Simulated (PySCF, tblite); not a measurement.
# C₇H₉B: geometry, infrared bands and NMR shifts

What infrared bands and NMR shifts should C₇H₉B (`B[C@@](C)(C#C)CC#C`) show?

Computed with tblite 0.8.0 and PySCF 2.14.0, with density-fitted response routines of our own, on a single molecule in the gas phase. Atoms count from 0, in the outputs and in this text.

## 1. The starting structure

17 atoms, charge 0, multiplicity 1; geometry from: force field or distance geometry start.

Bonds of the start (Å): B0–C1 1.61, C1–C2 1.55, C1–C3 1.47, C3–C4 1.20, C1–C5 1.56, C5–C6 1.48, C6–C7 1.21, B0–H8 1.18, B0–H9 1.19, C2–H10 1.10, C2–H11 1.11, C2–H12 1.11, C4–H13 1.05, C5–H14 1.10, C5–H15 1.13, C7–H16 1.05.

## 2. Relaxing the molecule with GFN2-xTB

Job settings and geometry (Å):

```
{"job": {"kind": "relax", "xc": "GFN2-xTB", "basis": "xTB"}, "charge": 0, "multiplicity": 1}
B      0.117200    -0.209700    -1.707600
C     -0.284200     0.272400    -0.230000
C      0.691400     1.370800     0.257200
C     -1.641400     0.835200    -0.291100
C     -2.756600     1.284600    -0.323000
C     -0.289600    -0.930600     0.760300
C      1.036700    -1.564500     0.902400
C      2.122500    -2.084900     1.027800
H      1.051900     0.245500    -2.261800
H     -0.535700    -1.041200    -2.243700
H      1.730800     1.012800     0.259900
H      0.416500     1.699100     1.285100
H      0.622400     2.262400    -0.406200
H     -3.729100     1.687900    -0.375200
H     -1.011300    -1.694900     0.424700
H     -0.614500    -0.588900     1.782100
H      3.066000    -2.544000     1.129300
```

The run is started by

```console
OMP_NUM_THREADS=1 python probes_run.py task.json out
```

One launch serves the whole session: the jobs run in the order shown.

The log of the run:

```text
step      E/eV     max force
  0    -561.77357    1.379
  1    -561.80006    2.533
  2    -561.83324    0.752
  3    -561.84951    0.329
  4    -561.85823    0.409
  5    -561.85964    1.017
  6    -561.86673    0.167
  7    -561.86880    0.177
  8    -561.87183    0.143
  9    -561.87289    0.104
 10    -561.87385    0.073
 11    -561.87469    0.079
 12    -561.87599    0.133
 13    -561.87751    0.139
 14    -561.87891    0.085
 15    -561.87987    0.070
 16    -561.88061    0.064
 17    -561.88129    0.076
 18    -561.88190    0.069
 19    -561.88234    0.049
 20    -561.88266    0.051
 21    -561.88296    0.050
 22    -561.88325    0.051
 23    -561.88348    0.047
 24    -561.88368    0.048
 25    -561.88391    0.045
 26    -561.88426    0.067
 27    -561.88479    0.089
 28    -561.88553    0.096
 29    -561.88646    0.087
 30    -561.88761    0.104
 31    -561.88909    0.120
 32    -561.89092    0.124
 33    -561.89283    0.106
 34    -561.89447    0.079
 35    -561.89577    0.085
 36    -561.89692    0.110
 37    -561.89753    0.141
 38    -561.89852    0.112
 39    -561.89953    0.074
 40    -561.90052    0.069
 41    -561.90181    0.084
 42    -561.90323    0.097
 43    -561.90500    0.130
 44    -561.90684    0.129
 45    -561.90838    0.096
 46    -561.90933    0.070
 47    -561.90991    0.062
 48    -561.91047    0.066
 49    -561.91112    0.069
 50    -561.91194    0.085
 51    -561.91251    0.058
 52    -561.91295    0.052
 53    -561.91331    0.049
 54    -561.91379    0.061
 55    -561.91443    0.064
 56    -561.91518    0.059
 57    -561.91585    0.062
 58    -561.91644    0.059
 59    -561.91708    0.074
 60    -561.91791    0.072
 61    -561.91879    0.062
 62    -561.91939    0.046
 63    -561.91964    0.030
 64    -561.91974    0.021
 65    -561.91984    0.031
 66    -561.91999    0.028
 67    -561.92018    0.034
 68    -561.92034    0.042
 69    -561.92054    0.049
 70    -561.92079    0.048
 71    -561.92111    0.050
 72    -561.92138    0.044
 73    -561.92153    0.023
 74    -561.92161    0.026
 75    -561.92170    0.026
 76    -561.92184    0.042
 77    -561.92203    0.045
 78    -561.92217    0.027
 79    -561.92224    0.016
 80    -561.92227    0.014
 81    -561.92232    0.021
 82    -561.92241    0.028
 83    -561.92253    0.027
 84    -561.92264    0.032
 85    -561.92270    0.029
 86    -561.92275    0.024
 87    -561.92281    0.019
 88    -561.92289    0.018
 89    -561.92294    0.015
 90    -561.92297    0.014
 91    -561.92299    0.012
 92    -561.92301    0.015
 93    -561.92305    0.013
 94    -561.92308    0.009
```

Relaxation path: (not every step is listed)

| step | energy from step 0 (eV) | largest force (eV/Å) |
| --- | --- | --- |
| 0 | 0.0000 | 1.3786 |
| 1 | -0.0265 | 2.5327 |
| 2 | -0.0597 | 0.7520 |
| 3 | -0.0759 | 0.3289 |
| 4 | -0.0847 | 0.4090 |
| 5 | -0.0861 | 1.0168 |
| 6 | -0.0932 | 0.1669 |
| 7 | -0.0952 | 0.1765 |
| 8 | -0.0983 | 0.1428 |
| 16 | -0.1070 | 0.0639 |
| 24 | -0.1101 | 0.0478 |
| 32 | -0.1174 | 0.1238 |
| 40 | -0.1270 | 0.0694 |
| 48 | -0.1369 | 0.0661 |
| 56 | -0.1416 | 0.0585 |
| 64 | -0.1462 | 0.0210 |
| 72 | -0.1478 | 0.0441 |
| 80 | -0.1487 | 0.0136 |
| 88 | -0.1493 | 0.0175 |
| 89 | -0.1494 | 0.0154 |
| 90 | -0.1494 | 0.0137 |
| 91 | -0.1494 | 0.0121 |
| 92 | -0.1494 | 0.0145 |
| 93 | -0.1495 | 0.0135 |
| 94 | -0.1495 | 0.0091 |

Distances of close pairs at the start and the end, largest changes first:

| bond | before (Å) | after (Å) | change (Å) |
| --- | --- | --- | --- |
| C5–H15 | 1.125 | 1.096 | -0.030 |
| C5–C6 | 1.477 | 1.448 | -0.029 |
| B0–C1 | 1.605 | 1.577 | -0.028 |
| C2–H12 | 1.113 | 1.087 | -0.026 |
| C2–H11 | 1.114 | 1.090 | -0.023 |
| B0–H9 | 1.185 | 1.168 | -0.017 |
| C1–C2 | 1.548 | 1.531 | -0.017 |
| C1–C5 | 1.558 | 1.544 | -0.015 |

The next job starts from the end point, and lists it.

## 3. Harmonic vibrations with GFN2-xTB

Job settings and geometry (Å):

```
{"job": {"kind": "ir", "xc": "GFN2-xTB", "basis": "xTB"}, "charge": 0, "multiplicity": 1}
B     -0.054550    -0.132606    -1.697089
C     -0.170986     0.254654    -0.172533
C      0.742835     1.362119     0.358775
C     -1.519020     0.777860    -0.385725
C     -2.631060     1.195640    -0.558988
C     -0.237608    -0.907745     0.840850
C      1.038249    -1.585160     0.933976
C      2.101389    -2.130643     0.998680
H      0.338595     0.654897    -2.465889
H     -0.445604    -1.170804    -2.063887
H      1.751008     0.970178     0.477957
H      0.394016     1.722994     1.326526
H      0.773518     2.201329    -0.331804
H     -3.602051     1.573443    -0.687099
H     -0.997935    -1.628065     0.526696
H     -0.514394    -0.525207     1.829394
H      3.026600    -2.620853     1.060251
```

The log of the run:

```text
mode    cm-1     km/mol
  1      60.3      0.11
  2      85.8     10.36
  3     105.0      0.60
  4     160.6      0.18
  5     196.2      2.20
  6     250.2      9.29
  7     287.8      1.30
  8     302.6      0.16
  9     327.5      0.09
 10     341.9      0.25
 11     418.6      2.27
 12     445.3      0.17
 13     468.3      1.62
 14     635.6     21.42
 15     639.2     33.41
 16     649.9      8.86
 17     662.9     33.89
 18     768.5      9.10
 19     808.8    102.56
 20     816.6     22.02
 21     897.0     24.72
 22     939.7     21.30
 23     980.0      7.83
 24    1016.8      1.96
 25    1106.1      1.27
 26    1127.9      3.72
 27    1169.2     16.53
 28    1184.6     42.77
 29    1262.9      5.29
 30    1291.0      0.95
 31    1406.7      1.59
 32    1447.0      1.62
 33    1495.6      3.98
 34    1498.0      2.90
 35    2240.2      5.40
 36    2295.2     20.05
 37    2647.4     91.46
 38    2684.4    133.10
 39    2930.6     34.91
 40    2962.7     29.45
 41    3005.8     41.16
 42    3034.7     25.15
 43    3044.2     30.52
 44    3385.3      3.84
 45    3397.8      2.26
```

Which atoms move in the most intense modes:

| cm⁻¹ | km/mol | atoms |
| --- | --- | --- |
| 639 | 33.4 | H16 76 %, C7 11 % |
| 663 | 33.9 | H13 68 %, H16 14 % |
| 809 | 102.6 | H8 35 %, H9 33 %, B0 25 % |
| 1185 | 42.8 | H9 34 %, H8 22 %, C1 12 %, B0 11 % |
| 2647 | 91.5 | H8 51 %, H9 45 % |
| 2684 | 133.1 | H9 47 %, H8 41 %, B0 11 % |
| 2931 | 34.9 | H15 86 % |
| 3006 | 41.2 | H11 91 % |

## 4. Shielding tensors: PBE0/pcSseg-1

The job, as its differences from that of step 3:

```diff
@@ -1,2 +1,2 @@
-{"job": {"kind": "ir", "xc": "GFN2-xTB", "basis": "xTB"}, "charge": 0, "multiplicity": 1}
+{"job": {"kind": "nmr", "xc": "PBE0", "basis": "pcSseg-1"}, "charge": 0, "multiplicity": 1}
 B     -0.054550    -0.132606    -1.697089
```

Method: GIAO PBE0/pcSseg-1 NMR shielding, non-relativistic, gas phase.

The log of the run:

```text
coarse grid: 14272 points
cycle   1  E = -296.3259382630  dE =  9.878e-01  |g| = 4.409e-01  |ddm| = 3.982e+00
cycle   2  E = -296.3420904324  dE = -1.615e-02  |g| = 3.691e-01  |ddm| = 1.062e+00
cycle   3  E = -296.3771874491  dE = -3.510e-02  |g| = 5.739e-02  |ddm| = 4.320e-01
cycle   4  E = -296.3775296365  dE = -3.422e-04  |g| = 4.454e-02  |ddm| = 7.668e-02
cycle   5  E = -296.3779948059  dE = -4.652e-04  |g| = 1.093e-02  |ddm| = 3.648e-02
cycle   6  E = -296.3780221442  dE = -2.734e-05  |g| = 2.749e-03  |ddm| = 1.064e-02
cycle   7  E = -296.3780234422  dE = -1.298e-06  |g| = 1.586e-03  |ddm| = 2.977e-03
final grid: 138016 points
cycle   8  E = -296.4285583395  dE = -4.935e-05  |g| = 7.190e-03  |ddm| = 5.856e-02
cycle   9  E = -296.4285559985  dE =  2.341e-06  |g| = 8.037e-03  |ddm| = 1.403e-02
cycle  10  E = -296.4285709681  dE = -1.497e-05  |g| = 2.123e-03  |ddm| = 6.960e-03
cycle  11  E = -296.4285720565  dE = -1.088e-06  |g| = 4.419e-04  |ddm| = 1.833e-03
cycle  12  E = -296.4285721009  dE = -4.440e-08  |g| = 1.379e-04  |ddm| = 5.069e-04
cycle  13  E = -296.4285721044  dE = -3.473e-09  |g| = 7.269e-05  |ddm| = 1.655e-04
cycle  14  E = -296.4285721057  dE = -1.268e-09  |g| = 1.557e-05  |ddm| = 5.962e-05
cycle  15  E = -296.4285721057  dE = -6.071e-11  |g| = 2.772e-06  |ddm| = 1.457e-05
converged SCF energy = -296.4285721057

GIAO shielding tensors (ppm)
atom      isotropic    diamagn.    paramagn.     s11        s22        s33       span
  0 B       35.724     192.206    -156.482    -10.045     -2.740    119.957    130.002
  1 C      147.450     241.334     -93.884    123.007    139.420    179.923     56.916
  2 C      160.298     244.860     -84.563    139.267    157.688    183.938     44.671
  3 C      103.963     263.196    -159.233    -12.066     27.520    296.435    308.500
  4 C       93.567     258.830    -165.263      9.141     39.658    231.901    222.760
  5 C      153.335     246.609     -93.274    141.514    144.871    173.619     32.105
  6 C       98.278     260.159    -161.881     -3.706      4.057    294.483    298.189
  7 C      110.565     257.731    -147.167     37.156     41.425    253.113    215.957
  8 H       25.503      29.880      -4.377     20.741     27.435     28.331      7.590
  9 H       25.367      29.574      -4.207     20.171     27.799     28.130      7.959
 10 H       29.424      29.725      -0.301     24.457     28.963     34.853     10.396
 11 H       30.326      29.023       1.302     26.944     28.199     35.835      8.891
 12 H       29.990      29.198       0.791     25.883     27.748     36.338     10.455
 13 H       29.567      34.243      -4.676     24.491     24.756     39.453     14.962
 14 H       28.688      27.323       1.365     23.433     29.001     33.630     10.197
 15 H       29.081      27.369       1.712     24.943     28.971     33.328      8.386
 16 H       30.328      34.036      -3.708     25.027     25.121     40.837     15.810
```

It took 55 s on 1 thread of Arm Neoverse N1, shared host; peak memory 0.82 GiB.

The references, computed at this level on geometries of the same kind, shield at (ppm): ¹H TMS 31.72, ¹³C TMS 186.9, ¹¹B BF3·OEt2 100.1. Their shielding less the atom's gives the shift. The references are single molecules in the gas phase. Atoms listed in one row are averaged.

| atoms | environment | σ (ppm) | δ (ppm) | δ scaled to CDCl3 |
| --- | --- | --- | --- | --- |
| C4 | terminal alkyne carbon | 93.6 | 93.4 | 89.2 |
| C6 | alkyne carbon | 98.3 | 88.6 | 84.6 |
| C3 | alkyne carbon | 104.0 | 83.0 | 79.1 |
| C7 | terminal alkyne carbon | 110.6 | 76.4 | 72.6 |
| C1 | propargylic fully substituted sp3 carbon bonded to B | 147.4 | 39.5 | 36.6 |
| C5 | propargylic sp3 CH2 | 153.3 | 33.6 | 30.9 |
| C2 | methyl carbon | 160.3 | 26.6 | 24.1 |
| H8, H9 | hydrogen on a boron bonded to C | 25.43 | 6.28 | – |
| H14 | hydrogen on a propargylic sp3 CH2 | 28.69 | 3.03 | 2.96 |
| H15 | hydrogen on a propargylic sp3 CH2 | 29.08 | 2.64 | 2.59 |
| H13 | hydrogen on a terminal alkyne carbon | 29.57 | 2.15 | 2.13 |
| H10, H11, H12 | hydrogen on a methyl carbon | 29.91 | 1.80 | 1.81 |
| H16 | hydrogen on a terminal alkyne carbon | 30.33 | 1.39 | 1.41 |
| B0 | boron bonded to C, 2 H | 35.7 | 64.3 | – |

The scaled column applies a straight-line fit of computed shieldings to shifts measured in CDCl3 (root-mean-square error 0.16 ppm for H, 1.9 ppm for C).

Charges from the same density, by scheme (e):

| atoms | Mulliken | IAO | Hirshfeld | ESP fit |
| --- | --- | --- | --- | --- |
| B0 | 0.25 | 0.04 | 0.13 | 0.17 |
| C1 | -0.65 | -0.09 | -0.03 | 0.53 |
| C2 | -0.12 | -0.40 | -0.11 | -0.50 |
| C3 | 0.38 | -0.01 | -0.01 | -0.22 |
| C4 | -0.42 | -0.22 | -0.09 | -0.31 |
| C5 | 0.04 | -0.26 | -0.05 | -0.46 |
| C6 | 0.14 | -0.02 | -0.03 | 0.16 |
| C7 | -0.39 | -0.26 | -0.12 | -0.54 |

Mayer bond orders: B0–C1 0.88, C1–C2 1.02, C1–C3 0.88, C3–C4 2.42, C1–C5 1.02, C5–C6 1.13, C6–C7 2.53.

## 5. Results

| quantity | value |
| --- | --- |
| strongest single infrared mode (GFN2-xTB) | 2684 cm⁻¹, 133 km/mol |
| zero-point energy (GFN2-xTB) | 81.3 kcal/mol |
| ¹³C shifts against TMS (PBE0/pcSseg-1) | 93.4, 88.6, 83.0, 76.4, 39.5, 33.6, 26.6 ppm |
| ¹H shifts against TMS (PBE0/pcSseg-1, means over atoms taken as alike) | 6.28, 3.03, 2.64, 2.15, 1.80, 1.39 ppm |
| ¹¹B shifts against BF3·OEt2 (PBE0/pcSseg-1) | 64.3 ppm |

What this shows: Over 94 steps the energy fell by 0.150 eV; of the close pairs, C5–H15 changed most, 1.125 to 1.096 Å. No mode is imaginary among the 45: a minimum at this level. The strongest single mode, at 2684 cm⁻¹, moves mainly H9 and H8. Unscaled tight-binding wavenumbers are off by several per cent, some by more. Its intensities can rank the bands wrongly.
